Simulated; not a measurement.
# InP: the cell at several levels of theory, part 2 of 2

Plane waves. Earlier steps stand in the parts before.

## Step 4: Relaxing with PBEsol

Start: the result of step 2.

The input, input.yaml:

```yaml
crystal:
  lattice:
    - [4.2082761729, 0.0, 0.0]
    - [-2.1041380864, 3.6444740719, 0.0]
    - [0.0, 0.0, 6.8991627093]
  atoms:
    - { symbol: In, position: [0.6666666667, 0.3333333333, 0.5000718006] }
    - { symbol: In, position: [0.3333333333, 0.6666666667, 7.18006e-05] }
    - { symbol: P, position: [0.6666666667, 0.3333333333, 0.8749291994] }
    - { symbol: P, position: [0.3333333333, 0.6666666667, 0.3749291994] }
kpoints:
  mp_grid: { grid: [6, 6, 4] }
hamiltonian:
  xc: pbesol
scf:
  occupations: { method: fermi_dirac, width: 0.02 }
relax:
  f_tol: 0.005
  cell: {}
```

On the command line:

```sh
$ dft run input.yaml --threads 2 --pin off --max-ram 2211MiB --backend cpu --events-out ev --progress --plain --runs-dir out
```

The program printed:

```text
Warning: RAYON_NUM_THREADS=2 ignored (pool sized by the plan → 2); use --threads N
Engine: dft, aarch64-unknown-linux-gnu
Pseudopotentials: kind: paw
Pseudopotential: In, paw, valence charge 13, recommended cutoff 420 eV (normal), In.paw
Pseudopotential: P, paw, valence charge 5, recommended cutoff 420 eV (normal), P.paw
Functional definition: PBEsol
  exchange = pbesol_x
  correlation = pbesol_c
Crystal: 4 atoms, lattice volume = 105.812 Å³
Basis set: ecut = 420 eV, 2057 PW (Γ), exchange–correlation on 60×60×96 points (8 copies of the dense FFT grid, shifted against one another)
Bands: 22, of which v1, the nominal top of the filled ones, is band 18 counted from 1 (17 counted from 0)
Symmetry: 12 space group operations
Space group: P63mc (ITA 186), of the structure as read, at distance tolerance 4.7e-5 Å
k-points: 21 of 144 (time reversal used)
Non-local potential: In, projectors of the file, l = 0: 2, l = 1: 2, l = 2: 2, l = 3: 2
Non-local potential: P, projectors of the file, l = 0: 2, l = 1: 2, l = 2: 2
PAW form: soft (Blöchl's): semilocal exchange-correlation on the pseudo side does not see the compensation charge
PAW frozen core: In, regenerated for the run's functional, and the local potential with it (the file was generated under x = pbe(κ = 0.804, μ = 0.2195149727645171), c = pbe(β = 0.06672455060314922))
PAW frozen core: P, regenerated for the run's functional, and the local potential with it (the file was generated under x = pbe(κ = 0.804, μ = 0.2195149727645171), c = pbe(β = 0.06672455060314922))
PAW one-centre angular grid: In, 590 points (default); XC on 64 Gauss nodes
PAW one-centre angular grid: P, 110 points (default); XC on 64 Gauss nodes
Initial density: superposition of atomic densities (neutral atoms: chi_scale 0, normalization atom), corrected by the library's trained network
Initial wavefunctions: pseudopotential atomic-orbital guess
Functional: x = pbesol(κ = 0.804, μ = 0.12345679012345678), c = pbesol(β = 0.046)
SCF iter   1: F=—  HF=-12531.686171 eV  |F-HF|=—  |Δ(HF+E_count)|=         —  Δρ=5.13e-3  dr2=4.94e-2  ethr=1.77e-3  ⟨swp⟩=7.3  Hψ=2517  notcnv=0
preconditioner: auto → Resta (q_TF=auto, 2.280 Å⁻¹)  ε∞=3.8  [insulator: Δε(μ)=0.365 eV  Ē_g=13.018 eV  σ=0.020 eV  W_gap=1.00  n_scr=22 (ndim 8)  ℏωp=21.7 eV  f_vac=0.037  D(μ)=0.00/eV (n_scr^D=0)  ε∞_Penn≈3.8]
SCF iter   2: F=—  HF=-12531.668113 eV  |F-HF|=—  |Δ(HF+E_count)|=   1.81e-2  Δρ=2.25e-3  dr2=7.83e-3  ethr=1.37e-4  ⟨swp⟩=2.2  Hψ=826  notcnv=0
SCF iter   3: F=—  HF=-12531.666146 eV  |F-HF|=—  |Δ(HF+E_count)|=   1.97e-3  Δρ=5.97e-4  dr2=4.47e-4  ethr=2.17e-5  ⟨swp⟩=3.3  Hψ=951  notcnv=0
SCF iter   4: F=—  HF=-12531.666184 eV  |F-HF|=—  |Δ(HF+E_count)|=   3.77e-5  Δρ=2.59e-4  dr2=1.21e-4  ethr=1.24e-6  ⟨swp⟩=3.0  Hψ=844  notcnv=0
SCF iter   5: F=—  HF=-12531.666270 eV  |F-HF|=—  |Δ(HF+E_count)|=   8.66e-5  Δρ=6.47e-5  dr2=6.29e-6  ethr=3.37e-7  ⟨swp⟩=2.0  Hψ=638  notcnv=0
SCF iter   6: F=—  HF=-12531.666275 eV  |F-HF|=—  |Δ(HF+E_count)|=   4.73e-6  Δρ=1.36e-5  dr2=2.90e-7  ethr=1.75e-8  ⟨swp⟩=2.9  Hψ=890  notcnv=0
SCF iter   7: F=-12531.666275 eV  HF=-12531.666275 eV  |F-HF|=5.69e-9  |Δ(HF+E_count)|=   3.95e-7  Δρ=5.54e-6  dr2=2.54e-8  ethr=2.78e-10  ⟨swp⟩=5.0  Hψ=1802  notcnv=0
SCF 1 converged in 7 iterations: F = -12531.666275 eV  dr2 = 2.54e-8
relax step   1: F+E_penalty+E_count = -12531.66627534 eV  Δ(F+E_penalty+E_count) = +0.000e0 eV  max|allowed force component| = 2.772e-3 eV/Å  Δτ_max = 0.0000 Å  P = -2.518 GPa  Ω = 105.812 Å³  (7 SCF iters, dr2 threshold 1.00e-7 eV, accepted)
Crystal: 4 atoms, lattice volume = 100.291 Å³
Basis set: ecut = 420 eV, 1967 PW (Γ), exchange–correlation on 60×60×96 points (8 copies of the dense FFT grid, shifted against one another)
Initial density: handed on by an earlier stage of this run
Initial wavefunctions: those handed on with the density
iter 1 solved again at ethr=2.80e-5 eV; its pass at ethr=3.10e-3 eV (dr2=1.01e-2 eV) is discarded
SCF iter   1: F=—  HF=-12531.702193 eV  |F-HF|=—  |Δ(HF+E_count)|=         —  Δρ=2.31e-3  dr2=9.92e-3  ethr=2.80e-5  ⟨swp⟩=2.2  Hψ=3051  notcnv=0
preconditioner: auto → Resta (q_TF=auto, 2.300 Å⁻¹)  ε∞=3.8  [insulator: Δε(μ)=0.726 eV  Ē_g=13.210 eV  σ=0.020 eV  W_gap=1.00  n_scr=22 (ndim 8)  ℏωp=22.2 eV  f_vac=0.018  D(μ)=0.00/eV (n_scr^D=0)  ε∞_Penn≈3.8]
SCF iter   2: F=—  HF=-12531.699620 eV  |F-HF|=—  |Δ(HF+E_count)|=   2.57e-3  Δρ=1.06e-3  dr2=1.83e-3  ethr=2.76e-5  ⟨swp⟩=2.0  Hψ=667  notcnv=0
SCF iter   3: F=—  HF=-12531.699394 eV  |F-HF|=—  |Δ(HF+E_count)|=   2.26e-4  Δρ=3.09e-4  dr2=1.46e-4  ethr=5.08e-6  ⟨swp⟩=2.0  Hψ=613  notcnv=0
SCF iter   4: F=—  HF=-12531.699455 eV  |F-HF|=—  |Δ(HF+E_count)|=   6.15e-5  Δρ=6.88e-5  dr2=8.43e-6  ethr=4.06e-7  ⟨swp⟩=2.1  Hψ=596  notcnv=0
SCF iter   5: F=—  HF=-12531.699462 eV  |F-HF|=—  |Δ(HF+E_count)|=   7.20e-6  Δρ=2.65e-5  dr2=6.63e-7  ethr=2.34e-8  ⟨swp⟩=2.4  Hψ=809  notcnv=0
SCF iter   6: F=-12531.699464 eV  HF=-12531.699464 eV  |F-HF|=2.86e-8  |Δ(HF+E_count)|=   1.21e-6  Δρ=3.40e-6  dr2=1.72e-8  ethr=1.11e-9  ⟨swp⟩=5.0  Hψ=1685  notcnv=0
SCF 2 converged in 6 iterations: F = -12531.699464 eV  dr2 = 1.72e-8
relax step   2: F+E_penalty+E_count = -12531.69946361 eV  Δ(F+E_penalty+E_count) = -3.319e-2 eV  max|allowed force component| = 3.649e-3 eV/Å  Δτ_max = 0.0001 Å  P = +0.832 GPa  Ω = 100.291 Å³  energy of the carried Pulay correction = +1.183e-3 eV  (6 SCF iters, dr2 threshold 4.00e-7 eV, accepted)
Crystal: 4 atoms, lattice volume = 101.605 Å³
Basis set: ecut = 420 eV, 1973 PW (Γ), exchange–correlation on 60×60×96 points (8 copies of the dense FFT grid, shifted against one another)
iter 1 solved again at ethr=1.55e-6 eV; its pass at ethr=3.10e-3 eV (dr2=5.57e-4 eV) is discarded
SCF iter   1: F=—  HF=-12531.702477 eV  |F-HF|=—  |Δ(HF+E_count)|=         —  Δρ=5.82e-4  dr2=6.51e-4  ethr=1.55e-6  ⟨swp⟩=3.0  Hψ=2945  notcnv=0
preconditioner: auto → Resta (q_TF=auto, 2.295 Å⁻¹)  ε∞=3.8  [insulator: Δε(μ)=0.626 eV  Ē_g=13.179 eV  σ=0.020 eV  W_gap=1.00  n_scr=22 (ndim 8)  ℏωp=22.1 eV  f_vac=0.027  D(μ)=0.00/eV (n_scr^D=0)  ε∞_Penn≈3.8]
SCF iter   2: F=—  HF=-12531.702310 eV  |F-HF|=—  |Δ(HF+E_count)|=   1.67e-4  Δρ=2.65e-4  dr2=1.17e-4  ethr=1.55e-6  ⟨swp⟩=2.0  Hψ=588  notcnv=0
SCF iter   3: F=—  HF=-12531.702295 eV  |F-HF|=—  |Δ(HF+E_count)|=   1.44e-5  Δρ=7.91e-5  dr2=9.78e-6  ethr=3.26e-7  ⟨swp⟩=2.0  Hψ=620  notcnv=0
SCF iter   4: F=—  HF=-12531.702300 eV  |F-HF|=—  |Δ(HF+E_count)|=   4.84e-6  Δρ=1.59e-5  dr2=4.72e-7  ethr=2.72e-8  ⟨swp⟩=2.2  Hψ=647  notcnv=0
SCF iter   5: F=-12531.702301 eV  HF=-12531.702301 eV  |F-HF|=5.04e-8  |Δ(HF+E_count)|=   4.98e-7  Δρ=6.06e-6  dr2=3.35e-8  ethr=1.11e-9  ⟨swp⟩=5.0  Hψ=1653  notcnv=0
SCF 3 converged in 5 iterations: F = -12531.702301 eV  dr2 = 3.35e-8
relax step   3: F+E_penalty+E_count = -12531.70230080 eV  Δ(F+E_penalty+E_count) = -2.837e-3 eV  max|allowed force component| = 7.667e-4 eV/Å  Δτ_max = 0.0007 Å  P = -0.063 GPa  Ω = 101.605 Å³  energy of the carried Pulay correction = +8.958e-4 eV  (5 SCF iters, dr2 threshold 4.00e-7 eV, accepted)
Crystal: 4 atoms, lattice volume = 101.511 Å³
iter 1 solved again at ethr=9.61e-9 eV; its pass at ethr=3.10e-3 eV (dr2=3.46e-6 eV) is discarded
SCF iter   1: F=—  HF=-12531.702343 eV  |F-HF|=—  |Δ(HF+E_count)|=         —  Δρ=4.56e-5  dr2=3.47e-6  ethr=9.61e-9  ⟨swp⟩=3.0  Hψ=2870  notcnv=0
preconditioner: auto → Resta (q_TF=auto, 2.295 Å⁻¹)  ε∞=3.8  [insulator: Δε(μ)=0.637 eV  Ē_g=13.178 eV  σ=0.020 eV  W_gap=1.00  n_scr=22 (ndim 8)  ℏωp=22.1 eV  f_vac=0.026  D(μ)=0.00/eV (n_scr^D=0)  ε∞_Penn≈3.8]
SCF iter   2: F=—  HF=-12531.702341 eV  |F-HF|=—  |Δ(HF+E_count)|=   1.12e-6  Δρ=2.14e-5  dr2=6.20e-7  ethr=9.61e-9  ⟨swp⟩=2.0  Hψ=571  notcnv=0
SCF iter   3: F=—  HF=-12531.702341 eV  |F-HF|=—  |Δ(HF+E_count)|=   1.25e-7  Δρ=5.64e-6  dr2=3.97e-8  ethr=1.72e-9  ⟨swp⟩=2.0  Hψ=601  notcnv=0
SCF iter   4: F=-12531.702341 eV  HF=-12531.702341 eV  |F-HF|=4.00e-11  |Δ(HF+E_count)|=   5.07e-9  Δρ=1.60e-6  dr2=3.96e-9  ethr=4.16e-11  ⟨swp⟩=5.0  Hψ=1779  notcnv=0
SCF 4 converged in 4 iterations: F = -12531.702341 eV  dr2 = 3.96e-9
relax step   4: F+E_penalty+E_count = -12531.70234127 eV  Δ(F+E_penalty+E_count) = -4.047e-5 eV  max|allowed force component| = 8.925e-5 eV/Å  Δτ_max = 0.0002 Å  P = -0.001 GPa  Ω = 101.511 Å³  energy of the carried Pulay correction = +9.162e-4 eV  (4 SCF iters, dr2 threshold 1.50e-8 eV, accepted)
Initial wavefunctions: pseudopotential atomic-orbital guess (no wavefunctions were taken with the density)
iter 1 solved again at ethr=3.49e-7 eV; its pass at ethr=3.10e-3 eV (dr2=1.26e-4 eV) is discarded
SCF iter   1: F=—  HF=-12531.701448 eV  |F-HF|=—  |Δ(HF+E_count)|=         —  Δρ=5.84e-5  dr2=6.04e-7  ethr=3.49e-7  ⟨swp⟩=3.4  Hψ=4043  notcnv=0
preconditioner: auto → Resta (q_TF=auto, 2.295 Å⁻¹)  ε∞=3.8  [insulator: Δε(μ)=0.636 eV  Ē_g=13.179 eV  σ=0.020 eV  W_gap=1.00  n_scr=22 (ndim 8)  ℏωp=22.1 eV  f_vac=0.026  D(μ)=0.00/eV (n_scr^D=0)  ε∞_Penn≈3.8]
SCF iter   2: F=—  HF=-12531.701447 eV  |F-HF|=—  |Δ(HF+E_count)|=   1.53e-6  Δρ=2.76e-5  dr2=1.23e-7  ethr=1.68e-9  ⟨swp⟩=2.0  Hψ=843  notcnv=0
SCF iter   3: F=—  HF=-12531.701447 eV  |F-HF|=—  |Δ(HF+E_count)|=   1.50e-7  Δρ=6.33e-6  dr2=8.79e-9  ethr=3.42e-10  ⟨swp⟩=2.7  Hψ=852  notcnv=0
SCF iter   4: F=—  HF=-12531.701447 eV  |F-HF|=—  |Δ(HF+E_count)|=   7.61e-9  Δρ=2.19e-7  dr2=4.76e-11  ethr=2.44e-11  ⟨swp⟩=2.9  Hψ=866  notcnv=0
SCF iter   5: F=-12531.701447 eV  HF=-12531.701447 eV  |F-HF|=1.09e-11  |Δ(HF+E_count)|=  4.37e-11  Δρ=6.97e-8  dr2=7.75e-12  ethr=1.00e-12  ⟨swp⟩=5.0  Hψ=1615  notcnv=0
SCF 5 converged in 5 iterations: F = -12531.701447 eV  dr2 = 7.75e-12
relax step   5: F+E_penalty+E_count = -12531.70144675 eV  Δ(F+E_penalty+E_count) = +8.945e-4 eV  max|allowed force component| = 8.091e-5 eV/Å  Δτ_max = 0.0000 Å  P = -0.003 GPa  Ω = 101.511 Å³  stress off target by 4.74e-3 GPa  SCF on the basis re-selected at this cell (its energy is not comparable with the rows above)  (5 SCF iters)
basis re-selected at this cell: Δ(F+E_penalty+E_count) = +8.945e-4 eV, ΔP = -0.003 GPa vs the last step (what re-selecting the basis moved, of the pressure what is left beyond the Pulay correction that the steps carried, after the strain that the cell walked since its last selection, with what the two solves' SCF thresholds leave and, on support functions, any second-order correction that the steps lacked; it is no measure of the basis error at this ecutwfc). This SCF's stress stands 4.74e-3 GPa from its target on what of the cell is left free (relax.cell.stress_tol is 5.00e-2 GPa) and its largest allowed force component is 8.09e-5 eV/Å (relax.f_tol is 5.00e-3 eV/Å): within both
SCF converged after 5 iterations
Free energy (F): -12531.701447 eV
Harris-Foulkes:  -12531.701447 eV  (|F-HF|=1.09e-11)
Internal energy: -12531.701447 eV  (E = F + TS)
E sigma→0 (E₀):  -12531.701447 eV
Fermi energy:    7.160792 eV
--- Per-component energies (eV) ---
  E_band       = -110.874924
  E_kinetic    = 626.889082
  E_local      = -2813.171081  (includes V_loc(G=0)·N_el)
  E_nonlocal   = 805.583914
  E_hartree    = 1106.875964
  E_xc         = -548.075574
  E_vxc        = -320.147612  (∫ρ·V_xc dr)
  E_paw        = -9278.206296  (= ΣΔE_a)
  E_vpaw       = -623.781107  (= ΣTr[D̂ρ^β])
  E_aug_tail   = 0.000058  (compensation charges beyond the density's cutoff)
  E_ewald      = -2432.161511
  E_core_change = 0.563997  (= ΣΔE_core)
  E_smearing   = -0.000000  (= −TS)
  E_closure    = -0.000000  (closes the sum)
  Σ components = -12531.701447   (vs F -12531.701447, Δ=0.00e0)
--- Forces (eV/Å), atoms counted from 1 ---
  atom   1  In    -0.00000000    -0.00000000    -0.00008090
  atom   2  In     0.00000000     0.00000000    -0.00008090
  atom   3  P     -0.00000000    -0.00000000     0.00008091
  atom   4  P      0.00000000     0.00000000     0.00008091
  max |Σ_I F_I| component: 2.42e-8 eV/Å
--- Stress (GPa, compression-positive) ---
       -0.002650       0.000000       0.000000
       -0.000000      -0.002650       0.000000
        0.000000      -0.000000      -0.004736
  P = ⅓ Tr σ = -0.0033 GPa (-0.033 kbar)
--- Relaxed structure (4 steps of the walk, 4 accepted, 1 SCFs on fresh bases) ---
  F+E_penalty+E_count = -12531.70144675 eV   max|allowed force component| = 8.091e-5 eV/Å   (the final SCF, on the basis selected at the relaxed cell)
  cell:  # Å, volume = 101.5114 Å³
    - [4.1499239257051626, -2.8467129189235055e-11, -7.996617774466652e-34]
    - [-2.074961962827927, 3.5939395434477497, 1.5249966953789378e-34]
    - [-1.3109873231544983e-33, 2.80925854961678e-34, 6.8061849808071715]
  atoms:
    - { symbol: In, position: [0.6666666666666666, 0.3333333333333333, 0.500165107107628] }
    - { symbol: In, position: [0.33333333333333326, 0.6666666666666666, 0.00016510710762792288] }
    - { symbol: P, position: [0.6666666666666666, 0.3333333333333333, 0.874835892892372] }
    - { symbol: P, position: [0.33333333333333326, 0.6666666666666666, 0.3748358928923721] }
```

It took 8.9 s on 2 threads of Arm Neoverse V2, shared host; peak memory 0.34 GiB.

Step by step:

```
step  energy change (meV/atom)  largest force (eV/Å)  pressure (GPa)  volume (Å³/atom)
   1                       0.0                0.0028           -2.52            26.453
   2                      -8.3                0.0036            0.83            25.073
   3                      -9.0                0.0008           -0.06            25.401
   4                      -9.0                0.0001            0.00            25.378
   5                      -8.8                0.0001            0.00            25.378
```

Step 5 solves the same cell on a plane-wave basis chosen anew, so the energy can jump there without a move.

The table lists every geometry solved, with passes on a fresh basis, whose energies don't compare exactly with the rows above.

|  | before | after | change |
| --- | --- | --- | --- |
| a (Å) | 4.208 | 4.150 | -1.39 % |
| c (Å) | 6.899 | 6.806 | -1.35 % |
| volume (Å³/atom) | 26.453 | 25.378 | -4.06 % |
| shortest distance (Å) | 2.578 | 2.543 | -1.37 % |
| space group | P6_3mc | P6_3mc | same |

## Step 5: The cells side by side

What follows sums up all 2 parts.

| level | a (Å) | c (Å) | volume (Å³/atom) | space group | SCF geometries |
| --- | --- | --- | --- | --- | --- |
| PBE | 4.208 | 6.899 | 26.453 | P6_3mc | 4 |
| r2SCAN | 4.170 | 6.845 | 25.774 | P6_3mc | 4 |
| PBEsol | 4.150 | 6.806 | 25.378 | P6_3mc | 5 |

**Reading.** The first relaxation changed the volume by +2.8 % from the start. The volume runs from PBEsol (least) to PBE (most), a spread of 4.2 %, or 1.4 % in length if all axes shared it alike.
